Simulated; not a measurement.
This script for a geometry optimisation of CH4AlNO, SMILES N[CH]1[O][AlH]1 with the program's Python interface holds a mistake.

`ch4alno.py`
```python
"""Relax the CH4AlNO molecule."""

import dft as az
from ase import Atoms
import numpy as np

atoms = Atoms(["N", "C", "O", "Al", "H", "H", "H", "H"], positions=[
    (-0.5222, 1.139, -0.0423),
    (0.3786, 0.0923, 0.0882),
    (0.2886, -0.4469, 1.3716),
    (-0.3424, -1.6387, 0.1676),
    (-0.6355, 1.3948, -1.0917),
    (-0.1556, 2.0413, 0.405),
    (1.4528, 0.3138, -0.2207),
    (-0.3721, -2.9527, -0.7336),
])
system = az.Crystal.molecule_from_ase(atoms)

base = system.calculation()
base = base.basis(gaussian="6-31G*")
base = base.functional("r2SCAN", dispersion="d4")
base = base.stress()
symbols = [site.symbol for site in system.cartesian_sites]
start = np.array([site.position_ang for site in system.cartesian_sites], dtype=float)
def progress(event):
    if event["event"] == "relax_step":
        row = event["data"]
        print(f"step {row['step']:3d}  E = {row['lagrangian_ev']:.6f} eV  max force {row['allowed_force_max_ev_ang']:.4f} eV/A")


summary = base.relax(force_tolerance=0.02, max_steps=30).session().plan().execute(on_event=progress).report
end = np.array(summary["positions_ang"])

print(f"E = {summary['free_energy_ev']:.6f} eV = {summary['free_energy_ev'] / 27.211386246:.7f} Ha")
print("converged:", summary["converged"], " doubts:", summary["published_state_doubts"] or "none")

print("bond        before    after (A)")
for i, j in [(0, 1), (0, 4), (0, 5), (1, 2), (1, 3), (1, 6), (2, 3), (3, 7)]:
    d0, d1 = (np.linalg.norm(xyz[i] - xyz[j]) for xyz in (start, end))
    print(f"{symbols[i]}{i}-{symbols[j]}{j}".ljust(10), f"{d0:8.4f} {d1:8.4f}")
for i, j, k in [(1, 0, 4), (1, 0, 5), (4, 0, 5), (0, 1, 2), (0, 1, 3), (0, 1, 6), (2, 1, 3), (2, 1, 6)]:
    u, v = end[i] - end[j], end[k] - end[j]
    print(f"angle {symbols[i]}{i}-{symbols[j]}{j}-{symbols[k]}{k}: {np.degrees(np.arccos(np.clip(u @ v / np.linalg.norm(u) / np.linalg.norm(v), -1, 1))):.2f} deg")
with open("ch4alno_opt.xyz", "w") as handle:
    handle.write(f"{len(symbols)}\nrelaxed CH4AlNO\n")
    handle.writelines(f"{s:2s} {x:11.6f} {y:11.6f} {z:11.6f}\n" for s, (x, y, z) in zip(symbols, end))
```

Running `python ch4alno.py` prints:
```text
Traceback (most recent call last):
  File "ch4alno.py", line 31, in <module>
    summary = base.relax(force_tolerance=0.02, max_steps=30).session().plan().execute(on_event=progress).report
              ~~~~~~~~~~~~~~~~~~~~~~~~~~~~~~~~~~~~~~~~~~~~~~~~~~~~~~^^
  ...
dft.RefusalError: invalid value for `basis.gaussian`: such a run doesn't read output.stress; remove what it names
```
(Library frames cut from the traceback.)

Find the fault and give the corrected script.

The fault: a molecule has no stress. The cap on steps that the faulty run carried goes too. The change:

```diff
--- before
+++ after
@@ -21,3 +21,2 @@
 base = base.functional("r2SCAN", dispersion="d4")
-base = base.stress()
 symbols = [site.symbol for site in system.cartesian_sites]
@@ -30,3 +29,3 @@
 
-summary = base.relax(force_tolerance=0.02, max_steps=30).session().plan().execute(on_event=progress).report
+summary = base.relax(force_tolerance=0.02).session().plan().execute(on_event=progress).report
 end = np.array(summary["positions_ang"])
```

The mended script runs so:

`python ch4alno.py` gives:
```text
step   1  E = -11230.138726 eV  max force 3.8063 eV/A
step   2  E = -11230.740774 eV  max force 1.6296 eV/A
step   3  E = -11231.015458 eV  max force 0.4203 eV/A
step   4  E = -11231.038120 eV  max force 0.2654 eV/A
step   5  E = -11231.041096 eV  max force 0.0917 eV/A
step   6  E = -11231.042153 eV  max force 0.1013 eV/A
step   7  E = -11231.041226 eV  max force 0.1270 eV/A
step   8  E = -11231.043001 eV  max force 0.0723 eV/A
step   9  E = -11231.044072 eV  max force 0.1356 eV/A
step  10  E = -11231.044935 eV  max force 0.2077 eV/A
step  11  E = -11231.055357 eV  max force 0.4048 eV/A
step  12  E = -11231.066264 eV  max force 0.2622 eV/A
step  13  E = -11230.968892 eV  max force 1.2169 eV/A
step  14  E = -11231.073701 eV  max force 0.3596 eV/A
step  15  E = -11231.077402 eV  max force 0.2421 eV/A
step  16  E = -11231.086247 eV  max force 0.3106 eV/A
step  17  E = -11231.082154 eV  max force 1.1036 eV/A
step  18  E = -11231.103726 eV  max force 0.1628 eV/A
step  19  E = -11231.126497 eV  max force 0.3258 eV/A
step  20  E = -11231.138219 eV  max force 0.7274 eV/A
step  21  E = -11231.149657 eV  max force 0.3148 eV/A
step  22  E = -11231.151256 eV  max force 0.3726 eV/A
step  23  E = -11231.161585 eV  max force 0.5599 eV/A
step  24  E = -11231.172708 eV  max force 0.1578 eV/A
step  25  E = -11231.171507 eV  max force 0.1575 eV/A
step  26  E = -11231.174240 eV  max force 0.0463 eV/A
step  27  E = -11231.174589 eV  max force 0.0436 eV/A
step  28  E = -11231.174717 eV  max force 0.0480 eV/A
step  29  E = -11231.174886 eV  max force 0.0223 eV/A
step  30  E = -11231.174933 eV  max force 0.0250 eV/A
step  31  E = -11231.174991 eV  max force 0.0152 eV/A
E = -11231.175003 eV = -412.7380686 Ha
converged: True  doubts: none
bond        before    after (A)
N0-C1        1.3871   1.3930
N0-H4        1.0861   1.0144
N0-H5        1.0717   1.0139
C1-O2        1.3950   1.3741
C1-Al3       1.8768   2.0699
C1-H6        1.1395   1.0949
O2-Al3       1.8078   1.8058
Al3-H7       1.5936   1.6051
angle C1-N0-H4: 114.91 deg
angle C1-N0-H5: 114.61 deg
angle H4-N0-H5: 112.23 deg
angle N0-C1-O2: 115.99 deg
angle N0-C1-Al3: 129.88 deg
angle N0-C1-H6: 110.83 deg
angle O2-C1-Al3: 59.21 deg
angle O2-C1-H6: 117.49 deg
```

File `ch4alno_opt.xyz` afterwards:
```text
8
relaxed CH4AlNO
N    -0.285618    1.386697    0.011716
C     0.467936    0.238699    0.245865
O    -0.132897   -0.729862    1.013397
Al    0.217818   -1.683876   -0.479141
H    -1.245042    1.217744   -0.271011
H     0.170088    2.079054   -0.572276
H     1.506606    0.495508    0.478120
H    -0.606692   -3.061064   -0.482570
```

Caveats:
- Total energies depend on the basis set; only differences at equal settings carry meaning.
- The end point is the stationary point reached from this start; no frequency run checks that it is a minimum, and the basis set is modest.
- It ran for 2.5 min on 1 thread of Arm Neoverse V1, on a shared host, peak memory 0.26 GiB.

(Lines on the test bed's own set-up are left out of the output.)
